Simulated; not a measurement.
**Si2NH5F (SMILES F[SiH2]N[SiH2]) at UB3LYP/6-31G(d) (Cartesian functions)**

What is the vertical doublet–quartet gap of Si2NH5F at UB3LYP/6-31G* (Cartesian functions)? 

Program for the calculation: unnamed code.

74 further runs of the same task are left out: 74 set aside as unsound or not needed.

### 1 The molecule

Si2NH5F has 9 atoms, charge 0, and is taken as a doublet. As SMILES, `F[SiH2]N[SiH2]`. Geometry: relaxed at PBE0-D4/def2-TZVP. This is one conformer, not always the lowest.

Bond lengths: F1–Si2 1.600 Å, Si2–N3 1.712 Å, N3–Si4 1.736 Å, Si2–H5 1.480 Å, Si2–H6 1.477 Å, N3–H7 1.012 Å, Si4–H8 1.489 Å, Si4–H9 1.494 Å. Some angles: F1–Si2–N3 112.4°, Si2–N3–Si4 128.4°, F1–Si2–H5 106.1°, F1–Si2–H6 106.9°, N3–Si2–H5 109.2°, N3–Si2–H6 108.5°, Si2–N3–H7 115.7°, Si4–N3–H7 115.2°, N3–Si4–H8 106.6°, N3–Si4–H9 109.5°.

### 2 A single-point energy at UB3LYP/6-31G(d) (Cartesian functions)

Input file input.yaml:

```yaml
crystal:
  periodic: [false, false, false]
  atoms:
    - {symbol: F, position_ang: [-1.778200, 1.208900, -1.181800]}
    - {symbol: Si, position_ang: [-0.288000, 1.123600, -0.604900]}
    - {symbol: N, position_ang: [0.241500, -0.491400, -0.403000]}
    - {symbol: Si, position_ang: [0.023600, -1.533600, 0.967900]}
    - {symbol: H, position_ang: [0.576300, 1.799100, -1.598800]}
    - {symbol: H, position_ang: [-0.302800, 1.779800, 0.718800]}
    - {symbol: H, position_ang: [0.600400, -0.942200, -1.234500]}
    - {symbol: H, position_ang: [-0.246300, -0.650000, 2.136200]}
    - {symbol: H, position_ang: [1.261800, -2.340700, 1.182700]}
basis:
  gaussian:
    orbitals: "6-31G*"
magnetization:
  spin_polarized: true
  initial_magnetization: 1
hamiltonian:
  xc: {name: B3LYP}
accuracy: high
output: {orbitals: {seedname: orbitals}}
```

Launch:

```console
$ dft run input.yaml --threads 1 --pin off --max-ram 3480MiB --events-out events.jsonl --progress --plain --runs-dir runs
```

Output:

```text
Warning: RAYON_NUM_THREADS=1 ignored (pool sized by the plan → 1); use --threads N
Functional definition: B3LYP
  name "B3LYP"
  parameter a0 = 0.2
  parameter ax = 0.72
  parameter ac = 0.81
  exchange = (1 - a0 - ax)*slater_x + ax*b88_x + a0*exact_x
  correlation = (1 - ac)*vwn_rpa_c + ac*lyp_c
1735 factors; integrals over basis functions are off by at most 3.8e-9 eV
mean field evaluation 1: about -20037.8281 eV, gradient 4.4e1 eV
mean field evaluation 2: about -20020.5790 eV, gradient 7.2e1 eV
mean field evaluation 4: about -20044.7304 eV, gradient 5.5e0 eV
mean field evaluation 8: about -20044.9725 eV, gradient 1.1e-1 eV
mean field evaluation 16: about -20044.9726 eV, gradient 3.5e-5 eV
mean field -20044.97256427 eV, -736.6391547665 hartree, gradient 2.4e-8 eV, S^2 0.751354; 0 other end points of the search recorded, 0 dependent functions left out
reference -20044.97260697 eV, -736.6391563357 hartree; 25, 24 occupied and 53, 54 virtual orbitals, 1735 factors
Total energy: -20044.97260697 eV, -736.6391563357 hartree
```

Run time: 14 s. Hardware: 1 thread of Arm Neoverse V2, shared host; peak memory 0.38 GiB.

### 3 The quartet

Input file in.yaml:

```yaml
basis:
  gaussian:
    orbitals: "6-31G*"
crystal:
  periodic: [false, false, false]
  atoms:
    - {symbol: F, position_ang: [-1.778200, 1.208900, -1.181800]}
    - {symbol: Si, position_ang: [-0.288000, 1.123600, -0.604900]}
    - {symbol: "N", position_ang: [0.241500, -0.491400, -0.403000]}
    - {symbol: Si, position_ang: [0.023600, -1.533600, 0.967900]}
    - {symbol: H, position_ang: [0.576300, 1.799100, -1.598800]}
    - {symbol: H, position_ang: [-0.302800, 1.779800, 0.718800]}
    - {symbol: H, position_ang: [0.600400, -0.942200, -1.234500]}
    - {symbol: H, position_ang: [-0.246300, -0.650000, 2.136200]}
    - {symbol: H, position_ang: [1.261800, -2.340700, 1.182700]}
magnetization:
  spin_polarized: true
  initial_magnetization: 3
hamiltonian:
  xc: {name: B3LYP}
accuracy: high
output: {orbitals: {seedname: orbitals}}
```

Launch:

```console
$ dft run in.yaml --threads 1 --pin off --max-ram 3480MiB --events-out events.jsonl --progress --plain --runs-dir runs
```

Output (excerpt; [...] marks lines left out):

```text
Warning: RAYON_NUM_THREADS=1 ignored (pool sized by the plan → 1); use --threads N
[... 7 set-up lines as earlier in the session ...]
1734 factors; integrals over basis functions are off by at most 3.8e-9 eV
mean field evaluation 1: about -20027.3639 eV, gradient 4.7e1 eV
mean field evaluation 2: about -19986.1524 eV, gradient 9.2e1 eV
mean field evaluation 4: about -20034.4765 eV, gradient 2.4e1 eV
mean field evaluation 8: about -20037.7895 eV, gradient 5.5e-1 eV
mean field evaluation 16: about -20037.9720 eV, gradient 1.6e-2 eV
mean field evaluation 32: about -20037.9720 eV, gradient 5.1e-7 eV
mean field -20037.97203517 eV, -736.3818900674 hartree, gradient 7.9e-8 eV, S^2 3.753920; 5 other end points of the search recorded, 0 dependent functions left out
reference -20037.97207851 eV, -736.3818916599 hartree; 26, 23 occupied and 52, 55 virtual orbitals, 1734 factors
Total energy: -20037.97207851 eV, -736.3818916599 hartree
```

Run time: 22 s. Hardware: 1 thread of Arm Neoverse V2, shared host; peak memory 0.38 GiB.

### 4 What came out

At UB3LYP/6-31G* (Cartesian functions):

| quantity | value |
| --- | --- |
| doublet: total energy | -736.63916 Eh |
| doublet: HOMO energy (highest over α and β) | -5.37 eV |
| doublet: LUMO energy (lowest over α and β) | -2.43 eV |
| doublet: ⟨S²⟩ | 0.751 |
| quartet: total energy | -736.38189 Eh |
| quartet: HOMO energy (highest over α and β) | -1.80 eV |
| quartet: ⟨S²⟩ | 3.754 |
| vertical energy of the quartet above the doublet | 7.001 eV |

What this shows: At this shape the quartet lies 7.00 eV (161 kcal/mol) above the doublet.
